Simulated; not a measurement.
# SnBrCl: geometry optimisation

Method: RKS PBE0-D4/def2-TZVP; program: unnamed code.

### 1 The system as given

SMILES `[Cl][Sn][Br]`, 3 atoms, charge 0, spin multiplicity 1.

Atoms are counted from 1 here; the program's logs count them from 0.

Bond lengths: Cl1–Sn2 2.411 Å, Sn2–Br3 2.562 Å. Angles: Cl1–Sn2–Br3 100.1°.

Coordinates:

```mol
BrClSn
  3D, bonds by distance, orders not assigned

  3  2  0  0  0  0  0  0  0  0999 V2000
    0.5872    1.7635    0.5043 Cl  0  0
   -0.9318    0.1761   -0.4875 Sn  0  0
    0.3337   -2.0044   -0.0300 Br  0  0
  1  2  8  0
  2  3  8  0
M  END
```

### 2 Relaxation

The input, input.yaml:

```yaml
crystal:
  periodic: [false, false, false]
  atoms:
    - { symbol: Cl, position_ang: [0.587166, 1.763526, 0.504338] }
    - { symbol: Sn, position_ang: [-0.931753, 0.176121, -0.487508] }
    - { symbol: Br, position_ang: [0.333687, -2.004447, -0.030031] }
basis:
  gaussian: { orbitals: def2-TZVP }
hamiltonian:
  xc: pbe0
  dispersion: d4
output:
  forces: true
relax:
  f_tol: 0.003
  max_steps: 120
```

Launch:

```sh
$ dft run input.yaml --threads 1 --pin off --max-ram 2560MiB --backend cpu --events-out ev --progress --plain --runs-dir out
```

What time and memory should one allow on 1 thread of AMD EPYC 7R43 (Zen 3), shared host?

About 48 s, with a peak of 0.33 GiB.
